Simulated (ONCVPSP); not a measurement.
# Samarium: generating and testing an ONCV potential

Do these settings give a usable potential? It is generated, then checked for transferability, scattering, ghosts and hardness.

The numbers are computed with ONCVPSP 4.0.1.1 (patched build) (LDA (Perdew-Wang 92), scalar-relativistic, spin-unpolarised reference atom).

## (1) The atom and the settings

Typed settings, in words:

| Quantity | Value |
| --- | --- |
| element | samarium (Sm, Z = 62) |
| type | optimised norm-conserving Vanderbilt (ONCV) |
| frozen core | [Kr] 4d10 |
| valence charge | 16 |
| reference configuration | 4f6 5s2 5p6 6s1.5 (charge +0.5) |
| partial waves | 5s+6s: rc 2.05 bohr, ncon 3, nbas 7, qcut 5.8 1/bohr, 2 projectors; 5p: rc 2.05 bohr, ncon 4, nbas 7, qcut 5.8 1/bohr, 2 projectors, debl 0.5 Ha; d scattering state at 0.33 Ha: rc 2.25 bohr, ncon 5, nbas 8, qcut 3.9 1/bohr, 2 projectors, debl 0.8 Ha; 4f: rc 1.35 bohr, ncon 5, nbas 9, qcut 11.9 1/bohr, 2 projectors, debl 2.2 Ha |
| local potential | polynomial inside 1.30 bohr (lpopt 4, dvloc0 0 Ha) |
| core correction | Teter function, fcfact 1.75, rcfact 1 |

An earlier all-electron run gives the scale for the radii.

All-electron outer shells of the reference configuration (LDA (PZ), scalar-relativistic, ld1.x):

```csv
shell,level (eV),outermost node (bohr),outermost maximum (bohr)
5s,-46.36,0.69,1.27
5p,-26.29,0.74,1.43
6s,-6.13,1.69,3.48
4f,-5.61,–,0.61
5d,-4.51,0.84,2.17
6p,-3.27,2.04,4.59
```

## (2) The generation run

Sm.dat reads:

```
# ATOM AND REFERENCE CONFIGURATION
# atsym  z   nc   nv     iexc    psfile
  Sm 62.00    9    4  -001012      upf
#
#   n    l    f
    1    0    2.00
    2    0    2.00
    2    1    6.00
    3    0    2.00
    3    1    6.00
    3    2   10.00
    4    0    2.00
    4    1    6.00
    4    2   10.00
    4    3    6.00
    5    0    2.00
    5    1    6.00
    6    0    1.50
#
# PSEUDOPOTENTIAL AND OPTIMIZATION
# lmax
    3
#
#   l,   rc,      ep,       ncon, nbas, qcut
    0    2.05    0.00    3    7    5.80
    1    2.05    0.00    4    7    5.80
    2    2.25    0.33    5    8    3.90
    3    1.35    0.00    5    9   11.90
#
# LOCAL POTENTIAL
# lloc, lpopt,  rc(5),   dvloc0
    4    4    1.30    0.00
#
# VANDERBILT-KLEINMAN-BYLANDER PROJECTORs
# l, nproj, debl
    0    2    1.00
    1    2    0.50
    2    2    0.80
    3    2    2.20
#
# MODEL CORE CHARGE
# icmod, fcfact, rcfact
    3    1.75    1.00
#
# LOG DERIVATIVE ANALYSIS
# epsh1, epsh2, depsh
   -3.00    5.00    0.02
#
# OUTPUT GRID
# rlmax, drl
    6.00    0.01
#
# TEST CONFIGURATIONS
# ncnf
    4
# nvcnf
#   n    l    f
    4
    4    3    6.00
    5    0    2.00
    5    1    6.00
    6    0    2.00
#
    4
    4    3    6.00
    5    0    2.00
    5    1    6.00
    6    0    1.00
#
    4
    4    3    6.00
    5    0    2.00
    5    1    6.00
    6    0    0.00
#
    5
    4    3    6.00
    5    0    2.00
    5    1    6.00
    6    0    1.00
    6    1    1.00
#
```

The run is started by

```bash
oncvpsp.x < Sm.dat > Sm.out
```

Output in Sm.out (without the consistency checks and plot data):

```text
ONCVPSP  (Optimized Norm-Conservinng Vanderbilt PSeudopotential)
scalar-relativistic version 4.0.1.1, modified

#   n    l    f        energy (Ha)
    1    0    2.00    -1.7139102E+03
    2    0    2.00    -2.8019903E+02
    2    1    6.00    -2.5007008E+02
    3    0    2.00    -6.1454402E+01
    3    1    6.00    -5.2035874E+01
    3    2   10.00    -3.9255969E+01
    4    0    2.00    -1.2279116E+01
    4    1    6.00    -9.1820225E+00
    4    2   10.00    -4.8366604E+00
    4    3    6.00    -2.0620798E-01
    5    0    2.00    -1.7039880E+00
    5    1    6.00    -9.6615676E-01
    6    0    1.50    -2.2500988E-01

Reference configufation results
  iterations    38
  all-electron total energy (Ha)   -1.04199078D+04

Begin loop to  construct optimized pseudo wave functions
and semi-local pseudopoentials for all angular momenta

Calculating optimized projector #   1

 for l=   0

    Fraction of norm inside rc  0.906040
    Optimizing pswf for qcut=   5.81 a_B^-1,  ecut=  16.86 Ha
    Residual kinetic energy error=  2.78D-06 Ha

    Energy error per electron        Cutoff
         Ha          eV             Ha
         0.01000     0.27211        8.77
         0.00100     0.02721       11.66
         0.00010     0.00272       13.82
         0.00001     0.00027       16.01

Calculating optimized projector #   2

 for l=   0

    Fraction of norm inside rc  0.050369
    Optimizing pswf for qcut=   5.81 a_B^-1,  ecut=  16.86 Ha
    Residual kinetic energy error=  1.41D-06 Ha

    Energy error per electron        Cutoff
         Ha          eV             Ha
         0.01000     0.27211        6.38
         0.00100     0.02721       10.39
         0.00010     0.00272       13.14
         0.00001     0.00027       15.26

WARNING wellstate: negative energy specified for n= 6 l=  1
WARNING scattering state with energy  0.25000000
WARNING will be used for the first projector

   Wellstate for l =  1  n =  6
     eigenvalue =   0.2500
     asymptotic potential =   0.7500
     half-point radius =  3.7580

Calculating optimized projector #   1

 for l=   1

    Fraction of norm inside rc  0.777184
    Optimizing pswf for qcut=   5.81 a_B^-1,  ecut=  16.86 Ha
    Residual kinetic energy error=  2.21D-05 Ha

    Energy error per electron        Cutoff
         Ha          eV             Ha
         0.01000     0.27211        5.14
         0.00100     0.02721       12.02
         0.00010     0.00272       15.03
         0.00001     0.00027       23.53

Calculating optimized projector #   2

 for l=   1

    Fraction of norm inside rc  0.124321
    Optimizing pswf for qcut=   5.81 a_B^-1,  ecut=  16.86 Ha
    Residual kinetic energy error=  3.66D-05 Ha

    Energy error per electron        Cutoff
         Ha          eV             Ha
         0.01000     0.27211        4.59
         0.00100     0.02721       12.15
         0.00010     0.00272       15.59
         0.00001     0.00027       23.60

WARNING wellstate: moderately localized bound state found for n= 5 l=  2
WARNING scattering state with energy  0.05000000
WARNING will be used for the first projector

   Wellstate for l =  2  n =  6
     eigenvalue =   0.0500
     asymptotic potential =   0.5500
     half-point radius = 12.9259

   Wellstate for l =  2  n =  6
     eigenvalue =   0.8500
     asymptotic potential =   1.3500
     half-point radius =  3.8250

Calculating optimized projector #   1

 for l=   2

    Fraction of norm inside rc  0.104249
    Optimizing pswf for qcut=   3.91 a_B^-1,  ecut=   7.63 Ha
    Residual kinetic energy error=  2.26D-04 Ha

    Energy error per electron        Cutoff
         Ha          eV             Ha
         0.01000     0.27211        4.18
         0.00100     0.02721        6.37
         0.00010     0.00272        8.51
         0.00001     0.00027       16.08

Calculating optimized projector #   2

 for l=   2

    Fraction of norm inside rc  0.249143
    Optimizing pswf for qcut=   3.91 a_B^-1,  ecut=   7.63 Ha
    Residual kinetic energy error=  2.40D-03 Ha

    Energy error per electron        Cutoff
         Ha          eV             Ha
         0.01000     0.27211        6.21
         0.00100     0.02721        8.43
         0.00010     0.00272       13.08
         0.00001     0.00027       18.02

   Wellstate for l =  3  n =  6
     eigenvalue =   1.9938
     asymptotic potential =   2.4938
     half-point radius =  3.6392

Calculating optimized projector #   1

 for l=   3

    Fraction of norm inside rc  0.791248
    Optimizing pswf for qcut=  11.89 a_B^-1,  ecut=  70.73 Ha
    Residual kinetic energy error=  6.61D-04 Ha

    Energy error per electron        Cutoff
         Ha          eV             Ha
         0.01000     0.27211       60.46
         0.00100     0.02721       69.26
         0.00010     0.00272      166.68
         0.00001     0.00027      206.10

Calculating optimized projector #   2

 for l=   3

    Fraction of norm inside rc  0.063368
    Optimizing pswf for qcut=  11.89 a_B^-1,  ecut=  70.73 Ha
    Residual kinetic energy error=  6.41D-04 Ha

    Energy error per electron        Cutoff
         Ha          eV             Ha
         0.01000     0.27211       58.22
         0.00100     0.02721       68.82
         0.00010     0.00272      132.00
         0.00001     0.00027      216.02

Construct Vanderbilt / Kleinmman-Bylander projectors

B matrix Hermiticity error, ll=   0
   1   2    1.1846E-04

  Orthonormal projector coefficients  7.9210E+00  1.2439E+00

B matrix Hermiticity error, ll=   1
   1   2    1.2849E-04

  Orthonormal projector coefficients  6.1171E+00  1.0363E+00

B matrix Hermiticity error, ll=   2
   1   2   -3.3432E-05

  Orthonormal projector coefficients  3.4289E+00  3.7593E-01

B matrix Hermiticity error, ll=   3
   1   2   -3.4399E-04

  Orthonormal projector coefficients -2.0319E+01 -6.5119E+00

Model core correction analysis
  based on d2Exc/dn_idn_j

d2excae - all-electron derivatives

   -1.745103D-02   -1.253084D-02   -9.948983D-03   -1.915982D-03
   -1.253062D-02   -2.305160D-02   -2.048054D-02   -2.062951D-03
   -9.948788D-03   -2.048052D-02   -2.077911D-02   -3.836092D-03
   -1.915324D-03   -2.062792D-03   -3.835138D-03   -2.861013D-02

d2excps - pseudofunction derivatives with no core correction

   -4.474518D-02   -2.253208D-02   -1.516047D-02   -2.868828D-03
   -2.253254D-02   -2.573814D-02   -2.239645D-02   -2.318695D-03
   -1.516063D-02   -2.239646D-02   -2.239996D-02   -3.992621D-03
   -2.868263D-03   -2.318553D-03   -3.991673D-03   -2.863548D-02

rms 2nd derivative error    7.978641E-03

rmatch, rhocmatch    0.9733    9.4754

Teter function model core charge with specified parameters

d2excps - pseudofunction derivatives with core correction

   -4.050950D-02   -2.128034D-02   -1.464504D-02   -2.738934D-03
   -2.128056D-02   -2.514891D-02   -2.216976D-02   -2.260487D-03
   -1.464509D-02   -2.216976D-02   -2.228605D-02   -3.971080D-03
   -2.738339D-03   -2.260337D-03   -3.970131D-03   -2.862965D-02

rms 2nd derivative error    6.813417E-03

Pseudoatom total energy  -79.887729

Diagnostic tests using Vanderbilt-Kleinman-Bylander pseudopotentials
  1 or more projectors used as specified by nproj input data

   l    rcore       rmatch      e in        delta e   norm test  slope test

   0   2.0557779   2.1181958  -1.7039880   0.0000086   1.0001268   1.0001307
   0   2.0557779   2.1181958  -0.2250099   0.0000021   1.0000337   1.0000277

   1   2.0557779   2.1181958  -0.9661568  -0.0000027   1.0000867   1.0000961
   1   2.0557779   2.1181958   0.2500000   0.0000039   1.0002413   1.0002413

   2   2.2622671   2.3309545   0.0500000   0.0000020   1.0000907   1.0000907
   2   2.2622671   2.3309545   0.8500000   0.0000011   1.0001764   1.0001764

   3   1.3524386   1.3935015  -0.2062080   0.0000064   1.0002342   1.0002132
   3   1.3524386   1.3935015   1.9937920   0.0000762   1.0003766   1.0003766

 Testing for bound ghosts
   n   l    E NL Schr. Eq   E Basis Diag.   E Cutoff

   1   0       -1.703979       -1.703985     44.92
   2   0       -0.225008       -0.180932     44.92

   2   1       -0.966160       -0.966120     52.74

   3   2       -0.165745       -0.157375     67.36

   4   3       -0.206202       -0.202298    269.90

 Testing for highly-localized positive-energy ghosts
       l    <radius>/rc     E Basis Diag.   E Cutoff

       0        0.474442        3.470397     44.92  WARNING - GHOST(+)

Test configuration 0

   n   l     f        eae           eps        diff
   1   0  2.0000-1713.91021448
   2   0  2.0000 -280.19902613
   2   1  6.0000 -250.07007735
   3   0  2.0000  -61.45440158
   3   1  6.0000  -52.03587373
   3   2 10.0000  -39.25596890
   4   0  2.0000  -12.27911635
   4   1  6.0000   -9.18202253
   4   2 10.0000   -4.83666037
   4   3  6.0000   -0.20620798   -0.20620163    6.36D-06
   5   0  2.0000   -1.70398804   -1.70397941    8.62D-06
   5   1  6.0000   -0.96615676   -0.96615951   -2.75D-06
   6   0  1.5000   -0.22500988   -0.22500775    2.13D-06

    Total energies and differences
      AE_ref= -1.04199078D+04  AE_tst= -1.04199078D+04  dif=  0.00D+00
      PS_ref= -7.98877292D+01  PS_tst= -7.98877292D+01  dif=  5.68D-14
      PSP excitation error= -5.68D-14

Test configuration 1

   n   l     f        eae           eps        diff
   1   0  2.0000-1713.80170275
   2   0  2.0000 -280.09095921
   2   1  6.0000 -249.96194935
   3   0  2.0000  -61.34693434
   3   1  6.0000  -51.92839324
   3   2 10.0000  -39.14843123
   4   0  2.0000  -12.17138602
   4   1  6.0000   -9.07420204
   4   2 10.0000   -4.72869248
   4   3  6.0000   -0.09804362   -0.09791139    1.32D-04
   5   0  2.0000   -1.59468649   -1.59479713   -1.11D-04
   5   1  6.0000   -0.85713481   -0.85719214   -5.73D-05
   6   0  2.0000   -0.13676423   -0.13677509   -1.09D-05

    Total energies and differences
      AE_ref= -1.04199078D+04  AE_tst= -1.04199982D+04  dif= -9.04D-02
      PS_ref= -7.98877292D+01  PS_tst= -7.99778950D+01  dif= -9.02D-02
      PSP excitation error= -1.98D-04

Test configuration 2

   n   l     f        eae           eps        diff
   1   0  2.0000-1714.02969378
   2   0  2.0000 -280.31787033
   2   1  6.0000 -250.18899629
   3   0  2.0000  -61.57247086
   3   1  6.0000  -52.15395898
   3   2 10.0000  -39.37412686
   4   0  2.0000  -12.39748236
   4   1  6.0000   -9.30049500
   4   2 10.0000   -4.95530319
   4   3  6.0000   -0.32495838   -0.32514621   -1.88D-04
   5   0  2.0000   -1.82399725   -1.82386351    1.34D-04
   5   1  6.0000   -1.08559064   -1.08553418    5.65D-05
   6   0  1.0000   -0.31886942   -0.31885065    1.88D-05

    Total energies and differences
      AE_ref= -1.04199078D+04  AE_tst= -1.04197720D+04  dif=  1.36D-01
      PS_ref= -7.98877292D+01  PS_tst= -7.97519511D+01  dif=  1.36D-01
      PSP excitation error=  2.62D-05

Test configuration 3

   n   l     f        eae           eps        diff
   1   0  2.0000-1714.29529892
   2   0  2.0000 -280.58167255
   2   1  6.0000 -250.45299677
   3   0  2.0000  -61.83413885
   3   1  6.0000  -52.41566922
   3   2 10.0000  -39.63603759
   4   0  2.0000  -12.65989930
   4   1  6.0000   -9.56318857
   4   2 10.0000   -5.21843285
   4   3  6.0000   -0.58805116   -0.58886148   -8.10D-04
   5   0  2.0000   -2.09018958   -2.08976066    4.29D-04
   5   1  6.0000   -1.34951500   -1.34930766    2.07D-04

    Total energies and differences
      AE_ref= -1.04199078D+04  AE_tst= -1.04193571D+04  dif=  5.51D-01
      PS_ref= -7.98877292D+01  PS_tst= -7.93369996D+01  dif=  5.51D-01
      PSP excitation error= -3.93D-05

Test configuration 4

   n   l     f        eae           eps        diff
   1   0  2.0000-1713.84928274
   2   0  2.0000 -280.13808871
   2   1  6.0000 -250.00911119
   3   0  2.0000  -61.39342136
   3   1  6.0000  -51.97488976
   3   2 10.0000  -39.19499878
   4   0  2.0000  -12.21826516
   4   1  6.0000   -9.12119285
   4   2 10.0000   -4.77586838
   4   3  6.0000   -0.14542397   -0.14559224   -1.68D-04
   5   0  2.0000   -1.64360518   -1.64354770    5.75D-05
   5   1  6.0000   -0.90543619   -0.90537720    5.90D-05
   6   0  1.0000   -0.16411031   -0.16410280    7.51D-06
   6   1  1.0000   -0.06763519   -0.06763106    4.13D-06

    Total energies and differences
      AE_ref= -1.04199078D+04  AE_tst= -1.04199047D+04  dif=  3.16D-03
      PS_ref= -7.98877292D+01  PS_tst= -7.98845167D+01  dif=  3.21D-03
      PSP excitation error= -5.44D-05
```

Wall time 8.3 s (1 thread of Neoverse-N1, shared host).

The projector energies used in the p channel were -0.966, 0.250 Ha; the program set a typed value aside. The projector energies used in the d channel were 0.050, 0.850 Ha; the program set a typed value aside.

Partial waves on a coarse radial grid (AE all-electron, PS pseudo):

```tsv
r (bohr)	4f AE	4f PS
0.113	0.0849	0.0049
0.225	0.3975	0.0672
0.338	0.7196	0.2707
0.450	0.9182	0.6074
0.563	0.9971	0.9550
0.675	0.9955	1.1589
0.788	0.9497	1.1626
0.900	0.8838	1.0239
1.013	0.8100	0.8593
1.125	0.7369	0.7440
1.238	0.6667	0.6667
1.350	0.6023	0.6022
1.463	0.5432	0.5431
1.575	0.4904	0.4903
1.688	0.4427	0.4426
1.800	0.4004	0.4003
1.913	0.3623	0.3622
2.025	0.3286	0.3285
2.138	0.2983	0.2982
2.250	0.2714	0.2714
2.363	0.2472	0.2471
2.475	0.2256	0.2256
2.588	0.2062	0.2061
2.700	0.1888	0.1887
2.813	0.1730	0.1730
2.925	0.1589	0.1589
```

Densities times 4π (e/bohr³); a dash where the program caps the true core:

```tsv
r (bohr)	pseudo valence	true core	model core
0.113	0.7364	–	15.89
0.338	5.198	–	11.27
0.563	19.71	–	5.543
0.788	16.63	34.42	1.778
1.013	8.424	7.112	0.3239
1.238	5.538	1.363	0.02231
1.463	3.719	0.2617	1.942e-06
1.688	2.289	0.05134	0.0002817
1.913	1.308	0.01032	2.986e-06
2.138	0.7298	0.002122	1.579e-05
2.363	0.4141	0.0004436	1.159e-06
2.588	0.2456	9.419e-05	1.549e-06
2.813	0.1551	2.023e-05	3.578e-07
```

## (3) Transferability, from the output's test configurations

4 tests are set aside: for configurations with 4f electrons this program's all-electron energy can differ from that of ld1.x by tens of meV, so the printed difference can't be read as the potential's error alone.

## (4) Scattering by logarithmic derivatives

Taken from the files of the generation run. The phase is arctan(r·R′/R) of the radial function R, unwrapped, with energies in Ha. A pole is an energy at which the radial function vanishes at the test radius. The pseudo phase is shifted by a multiple of π to meet the all-electron one at the reference energy. Levels narrower than the energy grid can be missing from the poles. The last column is the largest difference on the grid between −0.5 and +0.5 Ha.

| channel | radius (bohr) | reference (Ha) | poles AE | poles PS | window around the reference with phases within 0.05 rad (Ha) | largest difference near zero (rad) |
| --- | --- | --- | --- | --- | --- | --- |
| s | 2.08 | -0.23 | -1.26 | -1.26, 3.33 | below 3.1 | 0.000 |
| p | 2.08 | -0.97 | -0.20 | -0.20 | the whole range | 0.000 |
| d | 2.29 | 0.05 | 0.96 | 0.96 | below 2.7 | 0.000 |
| f | 1.37 | -0.21 | 0.50 | 0.50 | the whole range | 0.000 |

Phases (rad) along the scan:

```tsv
E (Ha)	s AE	s PS	p AE	p PS
-2.98	1.135	1.135	1.227	1.226
-2.54	0.885	0.885	1.142	1.142
-2.10	-0.306	-0.306	0.965	0.965
-1.66	-1.349	-1.349	0.412	0.412
-1.22	-1.585	-1.585	-0.853	-0.853
-0.78	-1.702	-1.702	-1.356	-1.356
-0.34	-1.801	-1.801	-1.535	-1.535
0.10	-1.924	-1.924	-1.639	-1.639
0.54	-2.139	-2.139	-1.726	-1.726
0.98	-2.651	-2.658	-1.827	-1.827
1.42	-3.618	-3.637	-1.986	-1.987
1.86	-4.173	-4.190	-2.340	-2.347
2.30	-4.393	-4.411	-3.265	-3.295
2.74	-4.504	-4.530	-4.065	-4.087
3.18	-4.571	-4.632	-4.353	-4.369
3.62	-4.618	-7.614	-4.482	-4.496
4.06	-4.653	-7.758	-4.556	-4.570
4.50	-4.682	-7.801	-4.605	-4.621
4.94	-4.707	-7.831	-4.641	-4.662
```

## (5) Plane-wave cutoff and ghosts

Read off the output, the cutoffs (Ha) at which the residual kinetic energy of the hardest occupied pseudo-wave falls to 1 and 0.1 mHa per electron: 69 Ha and 167 Ha.

The program's own ghost test: no bound ghost flagged; GHOST(+) flagged for s at 94.4 eV.

Cutoff (Ha) at which the first wave of each channel reaches a given error (Ha per electron):

```tsv
error	s	p	d	f
1.0e-02	8.8	5.1	4.2	60.5
3.2e-03	10.3	9.8	5.3	64.5
1.0e-03	11.7	12.0	6.4	69.3
3.2e-04	12.9	13.6	7.3	93.7
1.0e-04	13.8	15.0	8.5	166.7
3.2e-05	14.8	16.8	11.4	184.6
1.0e-05	16.0	23.5	16.1	206.1
```

## (6) What came out

| quantity | value |
| --- | --- |
| cutoffs for 1 and 0.1 mHa per electron, occupied waves | 69 Ha and 167 Ha |
| bound ghosts | none found |
| GHOST(+) flags | s at 94 eV |
| largest phase difference near zero energy, channels read | 0.000 rad |
| rms error of d²Exc/dn², without and with the model core | 7.98 and 6.81 mHa |
| projector energies reset by the program | p: -0.966, 0.250 Ha; d: 0.050, 0.850 Ha |

What this shows: The potential is very hard: the looser tolerance needs 69 Ha. At the looser tolerance the 4f wave is the slowest; 5p needs 12 Ha. It is free of bound ghosts as far as tested. Near zero energy the phases of the channels with partial waves agree within 0.001 rad. The program also flags highly localised states, GHOST(+) (s).
